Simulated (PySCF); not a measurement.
# Solver options tried on S⁺ (quartet)

Aim: find out which solver settings change the answer for S⁺ (quartet).

Computed with PySCF 2.14.0. Level: each script names its method and basis.

5 further runs of the same task are left out: 5 that didn't finish.

## (1) The atom

S⁺ (quartet): 1 atom, charge 1, spin multiplicity 4.

## (2) Base script

input.py reads:

```python
from pyscf import gto, scf, cc

mol = gto.M(
    atom='S 0 0 0',
    basis='aug-cc-pvdz',
    charge=1,
    spin=3,
    verbose=4,
)
mf = scf.UHF(mol)
mf.kernel()
mycc = cc.CCSD(mf)
mycc.kernel()
mycc.ccsd_t()
mf.dip_moment()
print('orbital energies (hartree):', [e[max(0, n-3):n+3].round(4) for e, n in zip(mf.mo_energy, mol.nelec)])
```

Started as:

```sh
$ python input.py
```

Its log is not repeated here.

Base result: E(SCF) = -397.159772 Eh, 7 cycles, E(CCSD) − E(SCF) = -0.09445 Eh, (T) = -0.00134 Eh, ⟨S²⟩ = 3.751.

The quartet is typed in the script; nothing here shows that it is the ground state.

## (3) Convergence threshold 1e-11 hartree

Edit 1 changes convergence threshold: default → 1e-11 hartree.

input.py: that of step 2 with these lines changed.

```diff
@@ -10,2 +10,3 @@
 mf = scf.UHF(mol)
+mf.conv_tol = 1e-11
 mf.kernel()
```

Started as:

```sh
$ python input.py
```

What it wrote:

```text
PySCF version 2.14.0

[INPUT] verbose = 4
[INPUT] num. atoms = 1
[INPUT] num. electrons = 15
[INPUT] charge = 1
[INPUT] spin (= nelec alpha-beta = 2S) = 3
[INPUT] symmetry False subgroup None
[INPUT] Mole.unit = angstrom
[INPUT] Symbol           X                Y                Z      unit          X                Y                Z       unit  Magmom
[INPUT]  1 S      0.000000000000   0.000000000000   0.000000000000 AA    0.000000000000   0.000000000000   0.000000000000 Bohr   0.0

nuclear repulsion = 0
number of shells = 8
number of NR pGTOs = 50
number of NR cGTOs = 27
basis = aug-cc-pvdz
ecp = {}

******** <class 'pyscf.scf.uhf.UHF'> ********
method = UHF
initial guess = minao
damping factor = 0
level_shift factor = 0
DIIS = <class 'pyscf.scf.diis.CDIIS'>
diis_start_cycle = 1
diis_space = 8
diis_damp = 0
SCF conv_tol = 1e-11
SCF conv_tol_grad = None
SCF max_cycles = 50
direct_scf = True
direct_scf_tol = 1e-13
number electrons alpha = 9  beta = 6
Set gradient conv threshold to 3.16228e-06
init E= -397.174298905231
[... the frontier-level lines of each cycle are left out ...]

cycle= 1 E= -397.085538202098  delta_E= 0.0888  |g|= 0.274  |ddm|= 0.764
cycle= 2 E= -397.157600014966  delta_E= -0.0721  |g|= 0.05  |ddm|= 0.398
cycle= 3 E= -397.15955858489  delta_E= -0.00196  |g|= 0.0128  |ddm|= 0.0776
cycle= 4 E= -397.159763672404  delta_E= -0.000205  |g|= 0.00266  |ddm|= 0.0295
cycle= 5 E= -397.159772035971  delta_E= -8.36e-06  |g|= 0.000251  |ddm|= 0.00718
cycle= 6 E= -397.159772103557  delta_E= -6.76e-08  |g|= 1.1e-05  |ddm|= 0.000717
cycle= 7 E= -397.159772103645  delta_E= -8.79e-11  |g|= 6.76e-07  |ddm|= 2.6e-05
cycle= 8 E= -397.159772103646  delta_E= -3.98e-13  |g|= 6.09e-08  |ddm|= 1.53e-06
Extra cycle  E= -397.159772103645  delta_E= 1.71e-13  |g|= 1.27e-08  |ddm|= 1.19e-07
converged SCF energy = -397.159772103645  <S^2> = 3.7507526  2S+1 = 4.0003763

******** <class 'pyscf.cc.uccsd.UCCSD'> ********
CC2 = 0
CCSD nocc = (np.int64(9), np.int64(6)), nmo = (27, 27)
max_cycle = 50
direct = 0
conv_tol = 1e-07
conv_tol_normt = 1e-06
diis_space = 6
diis_start_cycle = 0
diis_start_energy_diff = 1e+09
Init t2, MP2 energy = -0.0762566570351599
Init E_corr(UCCSD) = -0.07625665703516
cycle = 1  E_corr(UCCSD) = -0.0903412698238175  dE = -0.0140846128  norm(t1,t2) = 0.0400282
cycle = 2  E_corr(UCCSD) = -0.0933614827749262  dE = -0.00302021295  norm(t1,t2) = 0.0112714
cycle = 3  E_corr(UCCSD) = -0.0944775831538041  dE = -0.00111610038  norm(t1,t2) = 0.00401799
cycle = 4  E_corr(UCCSD) = -0.0944537450257238  dE = 2.38381281e-05  norm(t1,t2) = 0.000513696
cycle = 5  E_corr(UCCSD) = -0.0944532091457024  dE = 5.35880021e-07  norm(t1,t2) = 6.27579e-05
cycle = 6  E_corr(UCCSD) = -0.0944532576698075  dE = -4.85241051e-08  norm(t1,t2) = 1.57947e-05
cycle = 7  E_corr(UCCSD) = -0.0944532510265285  dE = 6.64327901e-09  norm(t1,t2) = 3.95016e-06
cycle = 8  E_corr(UCCSD) = -0.0944532769867883  dE = -2.59602597e-08  norm(t1,t2) = 5.95457e-07
UCCSD converged
E(UCCSD) = -397.2542253806322  E_corr = -0.09445327698678828
UCCSD(T) correction = -0.00133851790599123

WARN: System has nonzero charge 1; the dipole moment is origin-dependent.
Location of origin: [0. 0. 0.]

Dipole moment(X, Y, Z, Debye): -0.00000,  0.00000,  0.00000
orbital energies (hartree): [array([-0.8621, -0.8621, -0.8621, -0.1099, -0.0689, -0.0689]), array([-7.0752, -7.0752, -1.0698, -0.3093, -0.3093, -0.3093])]
```

It took 1.3 s on 1 thread, shared host.

This run: E(SCF) = -397.159772 Eh (no change), 8 cycles, E(CCSD) − E(SCF) = -0.09445 Eh, (T) = -0.00134 Eh, ⟨S²⟩ = 3.751.

## (4) Point-group symmetry on

Edit 2 changes point-group symmetry: off → on.

input.py: that of step 2 with these lines changed.

```diff
@@ -7,2 +7,3 @@
     spin=3,
+    symmetry=True,
     verbose=4,
```

Started as:

```sh
$ python input.py
```

What it wrote:

```text
[lines on the frontier levels of each cycle are left out]
PySCF version 2.14.0

[INPUT] verbose = 4
[INPUT] num. atoms = 1
[INPUT] num. electrons = 15
[INPUT] charge = 1
[INPUT] spin (= nelec alpha-beta = 2S) = 3
[INPUT] symmetry True subgroup None
[INPUT] Mole.unit = angstrom
[INPUT] Symbol           X                Y                Z      unit          X                Y                Z       unit  Magmom
[INPUT]  1 S      0.000000000000   0.000000000000   0.000000000000 AA    0.000000000000   0.000000000000   0.000000000000 Bohr   0.0

nuclear repulsion = 0
point group symmetry = SO3
symmetry origin: [0. 0. 0.]
symmetry axis x: [1. 0. 0.]
symmetry axis y: [0. 1. 0.]
symmetry axis z: [0. 0. 1.]
num. orbitals of irrep s+0 = 5
num. orbitals of irrep p-1 = 4
num. orbitals of irrep p+0 = 4
num. orbitals of irrep p+1 = 4
num. orbitals of irrep d-2 = 2
num. orbitals of irrep d-1 = 2
num. orbitals of irrep d+0 = 2
num. orbitals of irrep d+1 = 2
num. orbitals of irrep d+2 = 2
number of shells = 8
number of NR pGTOs = 50
number of NR cGTOs = 27
basis = aug-cc-pvdz
ecp = {}

******** <class 'pyscf.scf.uhf_symm.SymAdaptedUHF'> ********
method = SymAdaptedUHF
initial guess = minao
damping factor = 0
level_shift factor = 0
DIIS = <class 'pyscf.scf.diis.CDIIS'>
diis_start_cycle = 1
diis_space = 8
diis_damp = 0
SCF conv_tol = 1e-09
SCF conv_tol_grad = None
SCF max_cycles = 50
direct_scf = True
direct_scf_tol = 1e-13
number electrons alpha = 9  beta = 6
Freeze 0 electrons in irreps []
    15 free electrons in irreps s+0 p-1 p+0 p+1 d-2 d-1 d+0 d+1 d+2
Set gradient conv threshold to 3.16228e-05
init E= -397.174298905231

cycle= 1 E= -397.085538202098  delta_E= 0.0888  |g|= 0.274  |ddm|= 0.764
cycle= 2 E= -397.157600014966  delta_E= -0.0721  |g|= 0.05  |ddm|= 0.398
cycle= 3 E= -397.15955858489  delta_E= -0.00196  |g|= 0.0128  |ddm|= 0.0776
cycle= 4 E= -397.159763672404  delta_E= -0.000205  |g|= 0.00266  |ddm|= 0.0295
cycle= 5 E= -397.159772035971  delta_E= -8.36e-06  |g|= 0.000251  |ddm|= 0.00718
cycle= 6 E= -397.159772103557  delta_E= -6.76e-08  |g|= 1.1e-05  |ddm|= 0.000717
cycle= 7 E= -397.159772103645  delta_E= -8.82e-11  |g|= 6.76e-07  |ddm|= 2.6e-05
Extra cycle  E= -397.159772103645  delta_E= -1.14e-13  |g|= 1.42e-07  |ddm|= 1.36e-06
converged SCF energy = -397.159772103645  <S^2> = 3.7507526  2S+1 = 4.0003763

******** <class 'pyscf.cc.uccsd.UCCSD'> ********
CC2 = 0
CCSD nocc = (np.int64(9), np.int64(6)), nmo = (27, 27)
max_cycle = 50
direct = 0
conv_tol = 1e-07
conv_tol_normt = 1e-06
diis_space = 6
diis_start_cycle = 0
diis_start_energy_diff = 1e+09
Init t2, MP2 energy = -0.0762566556330521
Init E_corr(UCCSD) = -0.0762566556330682
cycle = 1  E_corr(UCCSD) = -0.0903412693158198  dE = -0.0140846137  norm(t1,t2) = 0.0400282
cycle = 2  E_corr(UCCSD) = -0.0933614826106044  dE = -0.00302021329  norm(t1,t2) = 0.0112714
cycle = 3  E_corr(UCCSD) = -0.094477583222521  dE = -0.00111610061  norm(t1,t2) = 0.00401799
cycle = 4  E_corr(UCCSD) = -0.0944537450806981  dE = 2.38381418e-05  norm(t1,t2) = 0.000513696
cycle = 5  E_corr(UCCSD) = -0.0944532091996571  dE = 5.35881041e-07  norm(t1,t2) = 6.27578e-05
cycle = 6  E_corr(UCCSD) = -0.0944532577228146  dE = -4.85231576e-08  norm(t1,t2) = 1.57947e-05
cycle = 7  E_corr(UCCSD) = -0.0944532510796238  dE = 6.64319089e-09  norm(t1,t2) = 3.95016e-06
cycle = 8  E_corr(UCCSD) = -0.0944532770398837  dE = -2.59602599e-08  norm(t1,t2) = 5.95457e-07
UCCSD converged
E(UCCSD) = -397.2542253806853  E_corr = -0.09445327703988365
UCCSD(T) correction = -0.00133851785086117

WARN: System has nonzero charge 1; the dipole moment is origin-dependent.
Location of origin: [0. 0. 0.]

Dipole moment(X, Y, Z, Debye):  0.00000,  0.00000,  0.00000
orbital energies (hartree): [array([-0.8621, -0.8621, -0.8621, -0.1099, -0.0689, -0.0689]), array([-7.0752, -7.0752, -1.0698, -0.3093, -0.3093, -0.3093])]
```

Wall time 1.2 s (1 thread, shared host).

Result: E(SCF) = -397.159772 Eh (no change), 7 cycles, E(CCSD) − E(SCF) = -0.09445 Eh, (T) = -0.00134 Eh, ⟨S²⟩ = 3.751.

## (5) Damping 0.5

Edit 3 changes damping: none → 0.5.

input.py: that of step 2 with these lines changed.

```diff
@@ -10,2 +10,4 @@
 mf = scf.UHF(mol)
+mf.damp = 0.5
+mf.diis_start_cycle = 8
 mf.kernel()
```

Started as:

```sh
$ python input.py
```

What it wrote:

```text
PySCF version 2.14.0

[INPUT] verbose = 4
[INPUT] num. atoms = 1
[INPUT] num. electrons = 15
[INPUT] charge = 1
[INPUT] spin (= nelec alpha-beta = 2S) = 3
[INPUT] symmetry False subgroup None
[INPUT] Mole.unit = angstrom
[INPUT] Symbol           X                Y                Z      unit          X                Y                Z       unit  Magmom
[INPUT]  1 S      0.000000000000   0.000000000000   0.000000000000 AA    0.000000000000   0.000000000000   0.000000000000 Bohr   0.0

nuclear repulsion = 0
number of shells = 8
number of NR pGTOs = 50
number of NR cGTOs = 27
basis = aug-cc-pvdz
ecp = {}

******** <class 'pyscf.scf.uhf.UHF'> ********
method = UHF
initial guess = minao
damping factor = 0.5
level_shift factor = 0
DIIS = <class 'pyscf.scf.diis.CDIIS'>
diis_start_cycle = 8
diis_space = 8
diis_damp = 0
SCF conv_tol = 1e-09
SCF conv_tol_grad = None
SCF max_cycles = 50
direct_scf = True
direct_scf_tol = 1e-13
number electrons alpha = 9  beta = 6
Set gradient conv threshold to 3.16228e-05
init E= -397.174298905231
[... the frontier-level lines of each cycle are left out ...]

cycle= 1 E= -397.085538202098  delta_E= 0.0888  |g|= 0.274  |ddm|= 0.764
cycle= 2 E= -397.142663333431  delta_E= -0.0571  |g|= 0.128  |ddm|= 0.218
cycle= 3 E= -397.154685148188  delta_E= -0.012  |g|= 0.0677  |ddm|= 0.0963
cycle= 4 E= -397.158037096182  delta_E= -0.00335  |g|= 0.0387  |ddm|= 0.0491
cycle= 5 E= -397.159122273391  delta_E= -0.00109  |g|= 0.0234  |ddm|= 0.0276
cycle= 6 E= -397.159511835214  delta_E= -0.00039  |g|= 0.0147  |ddm|= 0.0169
cycle= 7 E= -397.159662732987  delta_E= -0.000151  |g|= 0.00948  |ddm|= 0.011
cycle= 8 E= -397.159759998897  delta_E= -9.73e-05  |g|= 0.00316  |ddm|= 0.0147
cycle= 9 E= -397.159770479842  delta_E= -1.05e-05  |g|= 0.00115  |ddm|= 0.00561
cycle= 10 E= -397.15977209944  delta_E= -1.62e-06  |g|= 6.36e-05  |ddm|= 0.0032
cycle= 11 E= -397.159772103612  delta_E= -4.17e-09  |g|= 5.42e-06  |ddm|= 0.000166
cycle= 12 E= -397.159772103646  delta_E= -3.39e-11  |g|= 2.97e-07  |ddm|= 1.55e-05
Extra cycle  E= -397.159772103646  delta_E= -1.14e-13  |g|= 5.49e-08  |ddm|= 4.84e-07
converged SCF energy = -397.159772103646  <S^2> = 3.7507526  2S+1 = 4.0003763

******** <class 'pyscf.cc.uccsd.UCCSD'> ********
CC2 = 0
CCSD nocc = (np.int64(9), np.int64(6)), nmo = (27, 27)
max_cycle = 50
direct = 0
conv_tol = 1e-07
conv_tol_normt = 1e-06
diis_space = 6
diis_start_cycle = 0
diis_start_energy_diff = 1e+09
Init t2, MP2 energy = -0.0762566569589137
Init E_corr(UCCSD) = -0.0762566569589159
cycle = 1  E_corr(UCCSD) = -0.090341269833729  dE = -0.0140846129  norm(t1,t2) = 0.0400282
cycle = 2  E_corr(UCCSD) = -0.0933614827854553  dE = -0.00302021295  norm(t1,t2) = 0.0112714
cycle = 3  E_corr(UCCSD) = -0.0944775831662728  dE = -0.00111610038  norm(t1,t2) = 0.00401799
cycle = 4  E_corr(UCCSD) = -0.0944537450350202  dE = 2.38381313e-05  norm(t1,t2) = 0.000513696
cycle = 5  E_corr(UCCSD) = -0.0944532091549305  dE = 5.3588009e-07  norm(t1,t2) = 6.27579e-05
cycle = 6  E_corr(UCCSD) = -0.0944532576787806  dE = -4.85238501e-08  norm(t1,t2) = 1.57947e-05
cycle = 7  E_corr(UCCSD) = -0.0944532510355359  dE = 6.64324476e-09  norm(t1,t2) = 3.95016e-06
cycle = 8  E_corr(UCCSD) = -0.0944532769957895  dE = -2.59602536e-08  norm(t1,t2) = 5.95457e-07
UCCSD converged
E(UCCSD) = -397.2542253806415  E_corr = -0.09445327699578945
UCCSD(T) correction = -0.00133851789352633

WARN: System has nonzero charge 1; the dipole moment is origin-dependent.
Location of origin: [0. 0. 0.]

Dipole moment(X, Y, Z, Debye):  0.00000, -0.00000,  0.00000
orbital energies (hartree): [array([-0.8621, -0.8621, -0.8621, -0.1099, -0.0689, -0.0689]), array([-7.0752, -7.0752, -1.0698, -0.3093, -0.3093, -0.3093])]
```

Wall time 1.3 s (1 thread, shared host).

This run: E(SCF) = -397.159772 Eh (no change), 12 cycles, E(CCSD) − E(SCF) = -0.09445 Eh, (T) = -0.00134 Eh, ⟨S²⟩ = 3.751.

The script also starts DIIS later, which adds to the count of cycles.

## (6) Second-order solver on

Edit 4 changes second-order solver: off → on.

input.py: that of step 2 with these lines changed.

```diff
@@ -10,2 +10,3 @@
 mf = scf.UHF(mol)
+mf = mf.newton()
 mf.kernel()
```

Started as:

```sh
$ python input.py
```

What it wrote:

```text
PySCF version 2.14.0

[INPUT] verbose = 4
[INPUT] num. atoms = 1
[INPUT] num. electrons = 15
[INPUT] charge = 1
[INPUT] spin (= nelec alpha-beta = 2S) = 3
[INPUT] symmetry False subgroup None
[INPUT] Mole.unit = angstrom
[INPUT] Symbol           X                Y                Z      unit          X                Y                Z       unit  Magmom
[INPUT]  1 S      0.000000000000   0.000000000000   0.000000000000 AA    0.000000000000   0.000000000000   0.000000000000 Bohr   0.0

nuclear repulsion = 0
number of shells = 8
number of NR pGTOs = 50
number of NR cGTOs = 27
basis = aug-cc-pvdz
ecp = {}

******** <class 'pyscf.soscf.newton_ah.SecondOrderUHF'> ********
method = SecondOrderUHF
initial guess = minao
damping factor = 0
level_shift factor = 0
DIIS = <class 'pyscf.scf.diis.CDIIS'>
diis_start_cycle = 1
diis_space = 8
diis_damp = 0
SCF conv_tol = 1e-09
SCF conv_tol_grad = None
SCF max_cycles = 50
direct_scf = True
direct_scf_tol = 1e-13
number electrons alpha = 9  beta = 6
******** <class 'pyscf.scf.uhf.UHF'> Newton solver flags ********
SCF tol = 1e-09
conv_tol_grad = None
max. SCF cycles = 50
direct_scf = True
direct_scf_tol = 1e-13
max_cycle_inner = 12
max_stepsize = 0.05
ah_start_tol = 1e+09
ah_level_shift = 0
ah_conv_tol = 1e-12
ah_lindep = 1e-14
ah_start_cycle = 1
ah_max_cycle = 40
ah_grad_trust_region = 2.5
kf_interval = 4
kf_trust_region = 5
canonicalization = True
Set conv_tol_grad to 3.16228e-05
[... the frontier-level lines of each cycle are left out ...]

Initial guess E= -397.085538202098  |g|= 0.274496
macro= 0  E= -397.159771059756  delta_E= -0.0742329  |g|= 0.0118819  3 KF 9 JK
macro= 1  E= -397.159772103607  delta_E= -1.04385e-06  |g|= 0.00119183  1 KF 4 JK
macro= 2  E= -397.159772103607  delta_E= 5.68434e-13  |g|= 1.01368e-05  1 KF 2 JK
Canonicalize SCF orbitals
macro X = 3  E=-397.159772103607  |g|= 1.01368e-05  total 6 KF 19 JK
converged SCF energy = -397.159772103607  <S^2> = 3.7507525  2S+1 = 4.0003762

******** <class 'pyscf.cc.uccsd.UCCSD'> ********
CC2 = 0
CCSD nocc = (np.int64(9), np.int64(6)), nmo = (27, 27)
max_cycle = 50
direct = 0
conv_tol = 1e-07
conv_tol_normt = 1e-06
diis_space = 6
diis_start_cycle = 0
diis_start_energy_diff = 1e+09
Init t2, MP2 energy = -0.0762567312165883
Init E_corr(UCCSD) = -0.0762567312460474
cycle = 1  E_corr(UCCSD) = -0.0903412857418671  dE = -0.0140845545  norm(t1,t2) = 0.0400281
cycle = 2  E_corr(UCCSD) = -0.0933614869004619  dE = -0.00302020116  norm(t1,t2) = 0.0112714
cycle = 3  E_corr(UCCSD) = -0.0944775774914006  dE = -0.00111609059  norm(t1,t2) = 0.00401796
cycle = 4  E_corr(UCCSD) = -0.0944537401712315  dE = 2.38373202e-05  norm(t1,t2) = 0.000513701
cycle = 5  E_corr(UCCSD) = -0.0944532042590575  dE = 5.35912174e-07  norm(t1,t2) = 6.27602e-05
cycle = 6  E_corr(UCCSD) = -0.0944532528450051  dE = -4.85859476e-08  norm(t1,t2) = 1.57953e-05
cycle = 7  E_corr(UCCSD) = -0.0944532461887411  dE = 6.65626398e-09  norm(t1,t2) = 3.95029e-06
cycle = 8  E_corr(UCCSD) = -0.0944532721492909  dE = -2.59605499e-08  norm(t1,t2) = 5.95458e-07
UCCSD converged
E(UCCSD) = -397.2542253757558  E_corr = -0.09445327214929095
UCCSD(T) correction = -0.00133852296335216

WARN: System has nonzero charge 1; the dipole moment is origin-dependent.
Location of origin: [0. 0. 0.]

Dipole moment(X, Y, Z, Debye):  0.00000, -0.00000, -0.00000
orbital energies (hartree): [array([-0.8621, -0.8621, -0.8621, -0.1099, -0.0689, -0.0689]), array([-7.0752, -7.0752, -1.0698, -0.3093, -0.3093, -0.3093])]
```

Run time: 1.4 s. Hardware: 1 thread, shared host.

Outcome: E(SCF) = -397.159772 Eh (no change), 3 macro-iterations, E(CCSD) − E(SCF) = -0.09445 Eh, (T) = -0.00134 Eh, ⟨S²⟩ = 3.751.

## (7) All runs together

```csv
run,E(SCF) (hartree),from base (eV),cycles,"gap, α spin (eV)",after the SCF
base,-397.159772,0,7,20.47,CCSD(T) correlation -2.607 eV
convergence threshold 1e-11 hartree,-397.159772,0.0000,8,20.47,CCSD(T) correlation -2.607 eV
point-group symmetry on,-397.159772,0.0000,7,20.47,CCSD(T) correlation -2.607 eV
damping 0.5,-397.159772,0.0000,12,20.47,CCSD(T) correlation -2.607 eV
second-order solver on,-397.159772,0.0000,3 macro,20.47,CCSD(T) correlation -2.607 eV
```

Wall time on 1 thread, shared host, start-up included: base 1.3 s; convergence threshold 1e-11 hartree 1.3 s; point-group symmetry on 1.2 s; damping 0.5 1.3 s; second-order solver on 1.4 s.

Distance from each run's final energy (log10 hartree) by cycle:

```csv
run,cycle 1,cycle 2,cycle 3,cycle 5,cycle 8,cycle 12
base,-1.1,-2.7,-3.7,-7.2,done,done
convergence threshold 1e-11 hartree,-1.1,-2.7,-3.7,-7.2,< -11,done
point-group symmetry on,-1.1,-2.7,-3.7,-7.2,done,done
damping 0.5,-1.1,-1.8,-2.3,-3.2,-4.9,< -11
second-order solver on,-6.0,< -11,< -11,done,done,done
```

In words: The SCF energy stays the same, to the digits that matter, with convergence threshold 1e-11 hartree or point-group symmetry on or damping 0.5 or second-order solver on. The base needs 7 cycles and the run with damping 0.5 needs 12.
